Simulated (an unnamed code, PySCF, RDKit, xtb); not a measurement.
# SiH2TeO2: from the formula to a structure, part 2 of 2

Given the formula SiH2TeO2 and nothing else, which arrangement of the atoms is the most stable in the gas at 298.15 K, and what are its properties?

xtb, the unnamed code and PySCF; isolated molecules. Earlier steps stand in the parts before.

**11. c323a at CCSD(T)/def2-TZVP**

Input file input.yaml:

```yaml
crystal:
  periodic: [false, false, false]
  atoms:
    - {symbol: O, position_ang: [1.235589, -1.398554, 1.892659]}
    - {symbol: O, position_ang: [0.446360, 1.121310, 0.842968]}
    - {symbol: Si, position_ang: [1.158170, 0.127233, 1.938745]}
    - {symbol: Te, position_ang: [2.088312, 1.559933, 3.689320]}
    - {symbol: H, position_ang: [0.036845, 0.669520, 0.093211]}
    - {symbol: H, position_ang: [1.530178, 2.912554, 2.896444]}
basis:
  gaussian: {orbitals: def2-TZVP}
correlation: {method: ccsd_t, frozen_orbitals: {H: 0, Te: 4, O: 1, Si: 5}}
```

The run is started by

```console
$ dft run input.yaml --threads 2 --pin off --max-ram 4350MiB --events-out events.jsonl --progress --plain --runs-dir runs
```

Standard output, shortened:

```text
Warning: RAYON_NUM_THREADS=2 ignored (pool sized by the plan → 2); use --threads N
Functional definition: HF
  name "HF"
[...]
1202 factors; integrals over basis functions are off by at most 1.5e-3 eV
[...]
mean field -19238.01110505 eV, -706.9838681184 hartree, gradient 4.4e-6 eV, S^2 0.000000; 0 other end points of the search recorded, 0 dependent functions left out
11 core orbitals not correlated: weight in the atoms' cores, before any rotation towards them, 1.000 or more for the frozen orbitals, at most 0.000 for the correlated occupied ones
reference -19238.01110505 eV, -706.9838681184 hartree; 17, 17 occupied and 133, 133 virtual orbitals, 1202 factors
second order -28.46525281 eV of doubles, -0.00000000 eV of singles
cycle   1  -27.07115612 eV  change     1.4e0 eV  update   1.4e-1
[...]
cycle  12  -27.92822162 eV  change   -6.9e-6 eV  update   4.2e-6
perturbative correction -0.98335034 eV, -0.0361374585 hartree
Total energy: -19266.92267702 eV, -708.0463487911 hartree
```

Wall time 51 s (2 threads of Arm Neoverse V2, shared host); peak memory 1.4 GiB.

**12. Putting it together**

Energies in kcal/mol from c591a; G adds the thermal terms to the CCSD(T)/def2-TZVP energy. The columns left of the relaxed level are at the tight-binding geometries.

```
label          SMILES     spin  GFN2-xTB  HF/STO-3G  r2SCAN-D4/def2-SVP  PBE0-D3(BJ)/def2-SVP  HF/def2-TZVP  MP2/def2-TZVP  CCSD(T)/def2-TZVP     G  share at equilibrium     T1
c591a   O[Si](O)=[Te]  singlet       0.0        0.0                 0.0                   0.0           0.0            0.0                0.0   0.0               100.0 %  0.013
c323a  O=[Si](O)[TeH]  singlet     -11.2       41.3                23.5                  25.5          27.8           23.3               22.1  19.0               < 0.1 %  0.016
c882a  O=[Si](O)[TeH]  singlet      -8.9       42.6                26.5                  28.9          31.2           26.3               25.2  21.6               < 0.1 %  0.016
```

Lowest found: c591a, `O[Si](O)=[Te]`, a singlet of point group Cs. Bond lengths: O1–Si3 1.648 Å, O2–Si3 1.636 Å, Si3–Te4 2.285 Å, O1–H5 0.965 Å, O2–H6 0.965 Å. Angles: O1–Si3–O2 104.0°, O1–Si3–Te4 128.2°, O2–Si3–Te4 127.7°, Si3–O1–H5 115.1°, Si3–O2–H6 116.0°.

```xyz
6

O    -0.3380   -0.6193   -1.5545
O     0.7177   -2.2490    0.1569
Si   -0.7298   -1.7126   -0.3853
Te   -2.8090   -2.3418    0.3224
H    -1.0891   -0.1969   -1.9883
H     1.4960   -1.8662   -0.2666
```

**13. Density, orbitals and dipole (PBE0/def2-TZVPD)**

Input file input.yaml:

```yaml
crystal:
  periodic: [false, false, false]
  atoms:
    - {symbol: O, position_ang: [-0.338047, -0.619257, -1.554461]}
    - {symbol: O, position_ang: [0.717722, -2.249005, 0.156943]}
    - {symbol: Si, position_ang: [-0.729758, -1.712630, -0.385286]}
    - {symbol: Te, position_ang: [-2.809041, -2.341810, 0.322380]}
    - {symbol: H, position_ang: [-1.089107, -0.196894, -1.988288]}
    - {symbol: H, position_ang: [1.496002, -1.866179, -0.266646]}
basis:
  gaussian:
    orbitals: def2-TZVPD
hamiltonian:
  xc: {name: PBE0}
output: {forces: true, orbitals: {seedname: orbitals}}
```

The run is started by

```console
$ dft run input.yaml --threads 2 --pin off --max-ram 4350MiB --events-out events.jsonl --progress --plain --runs-dir runs
```

Standard output, shortened:

```text
Warning: RAYON_NUM_THREADS=2 ignored (pool sized by the plan → 2); use --threads N
[... 2 set-up lines as earlier in the session ...]
[...]
1243 factors; their error is unknown
[...]
mean field -19295.59954811 eV, -709.1002043658 hartree, gradient 3.4e-5 eV, S^2 0.000000; 0 other end points of the search recorded, 0 dependent functions left out
[...]
reference -19295.59959118 eV, -709.1002059486 hartree; 28, 28 occupied and 172, 172 virtual orbitals, 1243 factors
Total energy: -19295.59959118 eV, -709.1002059486 hartree
Atom 0 at    -0.338047    -0.619257    -1.554461 Å, force    -0.206402    -0.309933     0.333888 eV/Å
Atom 1 at     0.717722    -2.249005     0.156943 Å, force    -0.406197     0.234545    -0.242989 eV/Å
Atom 2 at    -0.729758    -1.712630    -0.385286 Å, force     0.531664     0.173904    -0.195359 eV/Å
Atom 3 at    -2.809041    -2.341810     0.322380 Å, force     0.096310     0.028397    -0.031458 eV/Å
Atom 4 at    -1.089107    -0.196894    -1.988288 Å, force     0.092276    -0.081787     0.084509 eV/Å
Atom 5 at     1.496002    -1.866179    -0.266646 Å, force    -0.107652    -0.045126     0.051409 eV/Å
Dipole moment:     0.364515     0.338391    -0.366854 e Å
```

Run time: 5.1 s. Hardware: 2 threads of Arm Neoverse V2, shared host; peak memory 0.51 GiB.

**14. Frequencies after a tight-binding relaxation (GFN2-xTB)**

Input file start.xyz:

```xyz
6
c591a
O     -0.338047    -0.619257    -1.554461
O      0.717722    -2.249005     0.156943
Si    -0.729758    -1.712630    -0.385286
Te    -2.809041    -2.341810     0.322380
H     -1.089107    -0.196894    -1.988288
H      1.496002    -1.866179    -0.266646
```

The run is started by

```console
$ xtb start.xyz --gfn 2 --ohess tight
```

Standard output, shortened:

```text
* xtb version 6.7.1
[...]
          :  # basis functions                  30          :
[...]
          :  # electrons                        24          :
[...]
          :  Hamiltonian                  GFN2-xTB          :
[...]
          :  net charge                          0          :
          :  unpaired electrons                  0          :
[...]
   *** convergence criteria satisfied after 15 iterations ***
[...]
   *** GEOMETRY OPTIMIZATION CONVERGED AFTER 11 ITERATIONS ***
[...]
   *** convergence criteria satisfied after 3 iterations ***
[...]
         ::                     SUMMARY                     ::
         :::::::::::::::::::::::::::::::::::::::::::::::::::::
         :: total energy             -14.061566830096 Eh    ::
         :: gradient norm              0.000483711778 Eh/a0 ::
         :: HOMO-LUMO gap              3.121418795102 eV    ::
         ::.................................................::
         :: SCC energy               -14.144895424622 Eh    ::
         :: -> isotropic ES            0.056671800900 Eh    ::
         :: -> anisotropic ES         -0.005391965772 Eh    ::
         :: -> anisotropic XC         -0.010008953449 Eh    ::
         :: -> dispersion             -0.004022122363 Eh    ::
         :: repulsion energy           0.083328594526 Eh    ::
         :: add. restraining           0.000000000000 Eh    ::
         :: total charge               0.000000000000 e     ::
         :::::::::::::::::::::::::::::::::::::::::::::::::::::
[...]
        12        2.0000           -0.3221751              -8.7668 (HOMO)
        13                         -0.2074656              -5.6454 (LUMO)
[...]
     #   Z          covCN         q      C6AA      α(0)
     1   8          1.576    -0.486    22.650     6.422
     2   8          1.576    -0.461    22.129     6.348
     3  14          2.494     0.476   176.713    29.111
     4  52          0.945    -0.112   437.721    38.991
     5   1          0.810     0.278     0.791     1.396
     6   1          0.810     0.306     0.701     1.315
[...]
          | TOTAL ENERGY              -14.061566830079 Eh   |
          | TOTAL ENTHALPY            -14.026125096436 Eh   |
          | TOTAL FREE ENERGY         -14.063630452854 Eh   |
          | GRADIENT NORM               0.000484201768 Eh/α |
[...]
```

**15. Electronic excitations (TD-CAM-B3LYP/def2-SVPD)**

An in-house driver calls PySCF's response routines at TD-CAM-B3LYP/def2-SVPD; it has no typed input.

Standard output:

```text
coarse grid: 29744 points
cycle   1  E = -707.3927630324  dE = -2.612e+01  |g| = 2.679e+00  |ddm| = 1.275e+01
cycle   2  E = -705.3332630076  dE =  2.060e+00  |g| = 3.053e+00  |ddm| = 1.427e+01
cycle   3  E = -708.6498759286  dE = -3.317e+00  |g| = 1.024e+00  |ddm| = 8.351e+00
cycle   4  E = -708.9720732508  dE = -3.222e-01  |g| = 5.519e-01  |ddm| = 1.685e+00
cycle   5  E = -709.0216972081  dE = -4.962e-02  |g| = 1.529e-01  |ddm| = 5.279e-01
cycle   6  E = -709.0297923100  dE = -8.095e-03  |g| = 5.132e-02  |ddm| = 2.752e-01
cycle   7  E = -709.0304430416  dE = -6.507e-04  |g| = 1.297e-02  |ddm| = 9.244e-02
cycle   8  E = -709.0304792874  dE = -3.625e-05  |g| = 8.545e-03  |ddm| = 2.287e-02
cycle   9  E = -709.0304936609  dE = -1.437e-05  |g| = 1.554e-03  |ddm| = 9.128e-03
cycle  10  E = -709.0304947219  dE = -1.061e-06  |g| = 3.009e-04  |ddm| = 3.205e-03
final grid: 59136 points
cycle  11  E = -709.0305539746  dE = -6.435e-08  |g| = 2.230e-04  |ddm| = 1.438e-03
cycle  12  E = -709.0305539780  dE = -3.402e-09  |g| = 2.607e-04  |ddm| = 6.065e-04
cycle  13  E = -709.0305539963  dE = -1.826e-08  |g| = 3.366e-05  |ddm| = 3.346e-04
cycle  14  E = -709.0305539970  dE = -7.502e-10  |g| = 1.562e-05  |ddm| = 9.315e-05
converged SCF energy = -709.0305539970

Static polarisability (au): isotropic 78.810, principal 63.140 71.512 101.778

Singlet excitations
state   eV       nm        f      main configurations
  1   3.7783    328.1   0.00000   H->L+1 0.99
  2   3.9441    314.4   0.01990   H->L 0.92
  3   4.1554    298.4   0.02653   H-1->L 0.92
  4   4.6218    268.3   0.07211   H-1->L+1 0.85
  5   5.7916    214.1   0.06351   H->L+2 0.76, H->L+6 0.09
  6   5.8018    213.7   0.00974   H-1->L+2 0.61, H-1->L+3 0.14
  7   6.1620    201.2   0.01095   H-1->L+3 0.32, H-1->L+2 0.18, H-1->L+7 0.17
  8   6.2711    197.7   0.07403   H->L+3 0.64, H-2->L 0.11

Triplet excitations (Tamm-Dancoff, eV): 3.4050 3.5311 3.5516
```

The roots found:

```csv
excited state,energy (eV),strength
1,3.778,0.0000
2,3.944,0.0199
3,4.155,0.0265
4,4.622,0.0721
5,5.792,0.0635
6,5.802,0.0097
7,6.162,0.0109
8,6.271,0.0740
```

**16. The cation at the same geometry (PBE0/def2-TZVPD)**

input.yaml, as its differences from that of step 13:

```diff
@@ -10,6 +10,5 @@
 basis:
-  gaussian:
-    orbitals: def2-TZVPD
-hamiltonian:
-  xc: {name: PBE0}
-output: {forces: true, orbitals: {seedname: orbitals}}
+  gaussian: {orbitals: def2-TZVPD}
+total_charge: 1
+magnetization: {spin_polarized: true, initial_magnetization: 1}
+hamiltonian: {xc: pbe0}
```

The run is started by

```console
$ dft run input.yaml --threads 2 --pin off --max-ram 4350MiB --events-out events.jsonl --progress --plain --runs-dir runs
```

Standard output:

```text
Warning: RAYON_NUM_THREADS=2 ignored (pool sized by the plan → 2); use --threads N
[... 2 set-up lines as earlier in the session ...]
  parameter a = 0.25
  parameter kappa = 0.804
  parameter beta = 0.06672455060314922
  exchange = (1 - a)*pbe_x(kappa = kappa, mu = beta*pi^2/3) + a*exact_x
  correlation = pbe_c(beta = beta)
1243 factors; their error is unknown
mean field evaluation 1: about -19265.4375 eV, gradient 7.8e1 eV
mean field evaluation 2: about -19053.5688 eV, gradient 2.0e2 eV
mean field evaluation 4: about -19286.3417 eV, gradient 1.1e1 eV
mean field evaluation 8: about -19286.9305 eV, gradient 2.8e-1 eV
mean field evaluation 16: about -19287.1008 eV, gradient 1.2e-3 eV
mean field evaluation 32: about -19287.1008 eV, gradient 2.1e-5 eV
mean field -19287.10079129 eV, -708.7878808134 hartree, gradient 5.9e-6 eV, S^2 0.754381; 2 other end points of the search recorded, 0 dependent functions left out
reference -19287.10082830 eV, -708.7878821737 hartree; 28, 27 occupied and 172, 173 virtual orbitals, 1243 factors
Total energy: -19287.10082830 eV, -708.7878821737 hartree
```

Wall time 19 s (2 threads of Arm Neoverse V2, shared host); peak memory 0.93 GiB.

Difference from the parent: 8.50 eV.

**17. The anion at the same geometry (PBE0/def2-TZVPD)**

input.yaml, as its differences from that of step 16:

```diff
@@ -10,5 +10,11 @@
 basis:
-  gaussian: {orbitals: def2-TZVPD}
-total_charge: 1
-magnetization: {spin_polarized: true, initial_magnetization: 1}
-hamiltonian: {xc: pbe0}
+  gaussian:
+    orbitals: def2-TZVPD
+total_charge: -1
+magnetization:
+  spin_polarized: true
+  initial_magnetization: 1
+hamiltonian:
+  xc: pbe0
+scf:
+  lower_state_search: "off"
```

The run is started by

```console
$ dft run input.yaml --threads 2 --pin off --max-ram 4350MiB --events-out events.jsonl --progress --plain --runs-dir runs
```

Standard output, shortened:

```text
Warning: RAYON_NUM_THREADS=2 ignored (pool sized by the plan → 2); use --threads N
[... 2 set-up lines as earlier in the session ...]
[...]
1243 factors; their error is unknown
[...]
mean field -19295.68374629 eV, -709.1032985919 hartree, gradient 3.5e-6 eV, S^2 0.754258; 0 other end points of the search recorded, 0 dependent functions left out
reference -19295.68377986 eV, -709.1032998256 hartree; 29, 28 occupied and 171, 172 virtual orbitals, 1243 factors
Total energy: -19295.68377986 eV, -709.1032998256 hartree
Checks for a lower state left out: stability, starts, cluster_reference, orbital_swaps, neighbouring_geometries, increment
```

Run time: 5.4 s. Hardware: 2 threads of Arm Neoverse V2, shared host; peak memory 0.59 GiB.

Parent less the species with the added electron: 0.08 eV.

**18. The triplet at the same geometry (PBE0/def2-TZVPD)**

input.yaml, as its differences from that of step 17:

```diff
@@ -12,9 +12,6 @@
     orbitals: def2-TZVPD
-total_charge: -1
 magnetization:
   spin_polarized: true
-  initial_magnetization: 1
+  initial_magnetization: 2
 hamiltonian:
   xc: pbe0
-scf:
-  lower_state_search: "off"
```

The run is started by

```console
$ dft run input.yaml --threads 2 --pin off --max-ram 4350MiB --events-out events.jsonl --progress --plain --runs-dir runs
```

Standard output, shortened:

```text
Warning: RAYON_NUM_THREADS=2 ignored (pool sized by the plan → 2); use --threads N
[... 7 set-up lines as earlier in the session ...]
1243 factors; their error is unknown
mean field evaluation 1: about -19282.1116 eV, gradient 5.4e1 eV
mean field evaluation 2: about -19226.5061 eV, gradient 1.2e2 eV
mean field evaluation 4: about -19291.6712 eV, gradient 7.6e0 eV
mean field evaluation 8: about -19291.9405 eV, gradient 2.3e-1 eV
mean field evaluation 16: about -19292.1152 eV, gradient 3.6e-3 eV
mean field evaluation 32: about -19292.1152 eV, gradient 3.8e-5 eV
mean field evaluation 64: about -19292.2071 eV, gradient 2.4e-1 eV
mean field -19292.21014005 eV, -708.9756459171 hartree, gradient 7.4e-6 eV, S^2 2.011158; 9 other end points of the search recorded, 0 dependent functions left out
reference -19292.21017962 eV, -708.9756473715 hartree; 29, 27 occupied and 171, 173 virtual orbitals, 1243 factors
Total energy: -19292.21017962 eV, -708.9756473715 hartree
```

Run time: 44 s. Hardware: 2 threads of Arm Neoverse V2, shared host; peak memory 0.94 GiB.

It lies 3.39 eV above the singlet.

**19. Stability of the closed-shell solution (PBE0/def2-SVP)**

Input file job.py:

```python
from pyscf import gto, dft

mol = gto.M(
    atom='''
O     -0.338047    -0.619257    -1.554461
O      0.717722    -2.249005     0.156943
Si    -0.729758    -1.712630    -0.385286
Te    -2.809041    -2.341810     0.322380
H     -1.089107    -0.196894    -1.988288
H      1.496002    -1.866179    -0.266646
''',
    ecp={'Te': 'def2-svp'},
    verbose=3,
    max_memory=3100,
    basis='def2-svp',
    charge=0,
)

mf = dft.RKS(mol)
mf.xc = 'pbe0'
mf = mf.density_fit(auxbasis='def2-universal-jkfit')
mf.grids.level = 3
mf.max_cycle = 100
mf.kernel()
if not mf.converged:
    mf = mf.newton().run(mf.mo_coeff, mf.mo_occ)

e_tot = mf.e_tot
print('E(%s) = %.9f' % ('PBE0', e_tot))
mo_i, mo_e, stable_i, stable_e = mf.stability(internal=True, external=True, return_status=True)
print('stable: internal', stable_i, 'external', stable_e)
```

The run is started by

```console
$ OMP_NUM_THREADS=2 python job.py
```

Standard output:

```text
converged SCF energy = -708.785393571971
E(PBE0) = -708.785393572
<class 'pyscf.df.df_jk.DFRKS'> wavefunction is stable in the internal stability analysis
<class 'pyscf.df.df_jk.DFRKS'> wavefunction is stable in the real -> complex stability analysis
<class 'pyscf.df.df_jk.DFRKS'> wavefunction is stable in the RHF/RKS -> UHF/UKS stability analysis
stable: internal True external True
```

**20. What came out**

This closing draws on all 2 parts.

| quantity | value |
| --- | --- |
| lowest structure found | O[Si](O)=[Te], singlet, Cs |
| next finalist | O=[Si](O)[TeH], singlet, 18.9 kcal/mol higher in G |
| share at equilibrium, among the finalists | 100.0 % |
| funnel | 53 starts, 42 minima at GFN2-xTB, 11 screening runs, 1 rescued, 3 relaxed, 3 ranked |
| harmonic wavenumbers, lowest and highest (PBE0-D3(BJ)/def2-SVP) | 184 and 3897 cm⁻¹ |
| rotational constants, same geometry | 0.2834, 0.04739, 0.0406 cm⁻¹ |
| dipole moment (PBE0/def2-TZVPD) | 2.97 D |
| HOMO energy (PBE0/def2-TZVPD) | -6.45 eV |
| LUMO energy (PBE0/def2-TZVPD) | -1.39 eV |
| HOMO–LUMO gap (PBE0/def2-TZVPD) | 5.07 eV |
| lowest excitation (TD-CAM-B3LYP/def2-SVPD) | 3.78 eV (f = 0.000) |
| strongest of the states computed, same level | 6.27 eV (f = 0.074) |
| lowest triplet excitation, same level, Tamm-Dancoff | 3.40 eV |
| vertical ionisation energy | 8.50 eV |
| vertical electron affinity | 0.08 eV |
| vertical triplet less singlet | +3.39 eV |

**Reading.** The lowest structure found is `O[Si](O)=[Te]`. The margin of 18.9 kcal/mol over the next finalist is beyond the usual error of the last level; it says nothing of structures that weren't ranked. HF/STO-3G, r2SCAN-D4/def2-SVP, PBE0-D3(BJ)/def2-SVP, HF/def2-TZVP and MP2/def2-TZVP already put its bonding pattern lowest among the structures in one piece; GFN2-xTB favours the singlet O=[Si](O)[TeH]. Spin-orbit coupling, which matters for elements this heavy, is left out. The search is not exhaustive (a finite list of starts, one conformer a finalist), so a lower isomer can't be ruled out. Patterns outside the rules of the enumeration were met only by chance.
